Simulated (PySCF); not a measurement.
# CoH3O3: ligand-field states, part 2 of 2

PySCF 2.14.0. Atoms count from 0. Earlier steps stand in the parts before.

### 5 Ligand-field states: state-averaged CASSCF (avg hs)

Job settings and geometry (Å):

```
{"job": {"kind": "lf", "basis": {"metal": "x2c-TZVPall", "ligand": "x2c-SVPall"}, "nevpt": true, "avg": "hs"}, "charge": 0, "metal": "Co", "open_shell": "d6"}
Co     0.000000     0.000000     0.000000
O      1.761400     0.000009    -0.000000
H      2.266600     0.816618    -0.000000
O     -0.880708     1.525413    -0.000000
H     -1.840512     1.554624    -0.000000
O     -0.880693    -1.525422     0.000000
H     -0.426088    -2.371242     0.000000
```

With the program's defaults for keys left out, this is: state-averaged CASSCF of the metal d shell, SC-NEVPT2 on the averaged canonical orbitals, state-interaction spin-orbit coupling.

Standard output:

```text
basis functions 105, electrons 54, active (6e, 5o)
stage 1: DIIS on the effective Fock matrix, level shift 0.30
cycle   1  E = -1610.7279642207  dE = -1.611e+03  max|g| = 3.514e+00
cycle   2  E = -1615.5537129168  dE = -4.826e+00  max|g| = 1.953e+00
cycle   3  E = -1617.4651771831  dE = -1.911e+00  max|g| = 1.624e+00
cycle   4  E = -1617.8282779794  dE = -3.631e-01  max|g| = 4.398e-01
cycle   5  E = -1618.0983105810  dE = -2.700e-01  max|g| = 1.027e-01
cycle   6  E = -1618.0970315092  dE =  1.279e-03  max|g| = 2.128e-01
cycle   7  E = -1617.2598394498  dE =  8.372e-01  max|g| = 7.214e-01
cycle   8  E = -1615.0890254646  dE =  2.171e+00  max|g| = 1.944e+00
cycle   9  E = -1614.2959295308  dE =  7.931e-01  max|g| = 2.259e+00
cycle  10  E = -1614.1826084949  dE =  1.133e-01  max|g| = 2.287e+00
cycle  11  E = -1614.1923632572  dE = -9.755e-03  max|g| = 2.254e+00
cycle  12  E = -1614.1958956488  dE = -3.532e-03  max|g| = 2.247e+00
cycle  13  E = -1614.1840409346  dE =  1.185e-02  max|g| = 2.243e+00
cycle  14  E = -1614.2401456473  dE = -5.610e-02  max|g| = 2.217e+00
cycle  15  E = -1614.2651231297  dE = -2.498e-02  max|g| = 2.233e+00
stage 2: quasi-Newton rotations from the point of smallest gradient
cycle  17  E = -1618.1516680990  dE = -5.336e-02  max|g| = 5.744e-02
cycle  18  E = -1618.1674815143  dE = -1.581e-02  max|g| = 2.903e-02
cycle  19  E = -1618.1696015704  dE = -2.120e-03  max|g| = 9.751e-03
cycle  20  E = -1618.1696685018  dE = -6.693e-05  max|g| = 4.493e-03
cycle  21  E = -1618.1696884324  dE = -1.993e-05  max|g| = 6.035e-04
cycle  22  E = -1618.1696896328  dE = -1.200e-06  max|g| = 3.563e-04
cycle  23  E = -1618.1696898531  dE = -2.203e-07  max|g| = 1.834e-04
cycle  24  E = -1618.1696898701  dE = -1.699e-08  max|g| = 3.220e-05
cycle  25  E = -1618.1696898722  dE = -2.113e-09  max|g| = 7.965e-06
converged average energy = -1618.1696898722

 mult deg   label        CASSCF/cm-1   NEVPT2/cm-1
   5   1   5A'                 0.0           0.0
   5   2   5E''             3037.7        5180.3
   5   2   5E'             12904.3       16345.6
   3   1   3A''            23741.9       21027.2
   3   1   3A''            23736.4       21082.6
   3   2   3E'             24523.4       22295.6
   3   2   3E''            26346.3       22554.8
   3   2   3E'             24630.0       22587.9
   3   1   3A'             27716.0       24569.5
   3   2   3E'             28507.3       25705.1
   3   2   3E''            25960.5       25810.4
   3   1   3A'             31060.1       27615.2
   3   2   3E''            28197.2       27751.5
   3   2   3E''            31368.2       29670.4
   3   1   3A''            31998.3       30304.4
   3   1   3A''            32607.9       30565.2
   3   1   3A'             30094.1       30610.2
   1   1   1A'             34633.5       31962.8
   1   1   1A'             34671.6       32023.2
   1   1   1A'             36334.6       32700.1
   1   2   1E''            36995.3       33969.3
   3   1   3A'             35352.9       34633.5
   3   2   3E''            36850.6       35104.2
   1   2   1E'             38585.4       35911.2
   1   1   1A''            40916.6       36037.1
   1   1   1A''            40988.0       36571.2
   1   2   1E''            37463.7       36612.8
   1   2   1E'             44128.8       37182.0
   1   1   1A''            40036.1       37816.8
   1   1   1A'             43574.3       39527.9
   1   1   1A''            39952.2       39601.5
   1   2   1E'             39503.5       39608.1
   3   2   3E'             38998.9       39627.9
   3   1   3A''            39317.6       39652.8
   3   1   3A''            39344.4       39929.6
   3   2   3E'             40310.7       40734.0
   3   2   3E''            44022.9       40824.1
   1   2   1E'             43189.5       41203.6
   1   2   1E''            43902.4       43105.8
   1   1   1A'             45003.4       43387.6
   1   2   1E'             45659.6       44326.5
   1   1   1A''            50517.4       45015.6
   1   1   1A''            50788.5       45126.7
   3   2   3E'             46894.9       45208.6
   3   1   3A'             47836.5       46352.8
   1   2   1E''            52084.0       46743.8
   1   2   1E'             59407.5       54094.7
   1   1   1A'             59430.2       55555.9
   3   1   3A''            63724.9       56533.7
   3   1   3A''            63729.9       56557.7
   3   1   3A'             66944.4       58035.5
   1   2   1E''            63943.9       59437.6
   3   2   3E''            66988.6       60879.7
   1   1   1A'             65738.4       61378.1
   3   2   3E'             70314.3       62955.3
   1   1   1A'             75756.1       64514.3
   1   2   1E'             75802.6       66974.2
   1   2   1E''            78488.8       69983.6
   3   2   3E''            79722.3       73589.5
   1   2   1E'             80634.2       73895.3

spin-orbit levels / cm-1
      0.00  x1  5A' 0.99
     13.42  x2  5A' 0.99
     53.61  x2  5A' 0.99
   4959.30  x2  5E'' 1.00
   5114.38  x2  5E'' 0.99
   5264.20  x2  5E'' 0.99
   5389.57  x1  5E'' 1.00
   5432.27  x1  5E'' 0.99
   5551.76  x2  5E'' 0.99
  15862.70  x2  5E' 1.00
  16150.59  x1  5E' 1.00
  16151.05  x1  5E' 1.00
  16419.07  x2  5E' 1.00
  16669.77  x2  5E' 1.00
  16904.19  x1  5E' 0.99
  16905.10  x1  5E' 0.99
  20788.70  x2  3A'' 0.51 3A'' 0.41 3E' 0.07
  20875.57  x1  3A'' 0.83 3E' 0.06 3A'' 0.06
  20917.36  x1  3A'' 0.82 3E' 0.07 3A'' 0.06
  21171.78  x2  3A'' 0.48 3A'' 0.40 3E' 0.11
  21821.90  x2  3E' 0.60 3E'' 0.32 3E' 0.06
  21856.68  x1  3E'' 0.93 3A' 0.06
  22084.46  x1  3E'' 1.00
  22334.68  x2  3E' 0.90 3E' 0.08
  22428.55  x2  3E' 0.57 3E' 0.16 3E'' 0.15
  22439.06  x1  3E' 0.95 3A'' 0.04
  22479.56  x1  3E' 0.87 3E' 0.06 3A'' 0.05
  22548.34  x2  3E' 0.48 3E' 0.28 3E'' 0.14
  22925.18  x2  3E'' 0.62 3E' 0.31 3A' 0.04
  23225.92  x1  3E' 0.91 3A'' 0.03 3E' 0.03
```

Run time: 4.8 s. Hardware: 1 thread of Arm Neoverse V2, shared host; peak memory 0.36 GiB.

Key values:

| quantity | value |
| --- | --- |
| spin-orbit constant ζ | 542 cm⁻¹ |

Powder susceptibility:

| T (K) | χT (cm³ K/mol) | μ(eff) |
| --- | --- | --- |
| 2 | 0.713 | 2.39 |
| 20 | 3.023 | 4.92 |
| 100 | 3.319 | 5.15 |
| 300 | 3.353 | 5.18 |

### 6 Ligand field across the series

From the NEVPT2 states (cm⁻¹; the spread is that of the fitted one-electron ligand-field levels):

| step | setting | ground state | next state | orbital spread | Racah B | ζ | μ(eff), 300 K |
| --- | --- | --- | --- | --- | --- | --- | --- |
| 3 | as given | 5A' | 5E'' at 6484 | 15333 | 998 | 519 | 5.11 |
| 4 | basis x2c-TZVPall | 5A' | 5E'' at 6217 | 15339 | 997 | 519 | 5.12 |
| 5 | avg hs | 5A' | 5E'' at 5180 | 14369 | 1023 | 542 | 5.18 |

### 7 Summary of results

What follows sums up all 2 parts.

| quantity | value |
| --- | --- |
| point group | C3h |
| rotational constants (main isotopes) | 6.09, 6.06, 3.04 GHz |
| spin-orbit constant ζ (step 3, state-averaged CASSCF) | 519 cm⁻¹ |
| ground multiplicity, μ(eff) at 300 K (step 3, 3 donors at 1.76 Å) | 5, 5.11 μB |
| ground multiplicity, μ(eff) at 300 K (step 4, 3 donors at 1.76 Å) | 5, 5.12 μB |
| ground multiplicity, μ(eff) at 300 K (step 5, 3 donors at 1.76 Å) | 5, 5.18 μB |

**Reading.** The optimisation took 5 steps and gained 0.049 eV; among the close pairs (by a distance rule), O1–H2 changed most, from 0.996 to 0.960 Å. In step 3, χT goes from 0.85 at 2 K to 3.26 cm³ K/mol at 300 K, as higher levels fill or mix in. The spread of the ligand-field levels runs from 14369 cm⁻¹ (avg hs) to 15339 cm⁻¹ (basis x2c-TZVPall); μ(eff) at 300 K: 5.11 to 5.18 μB.
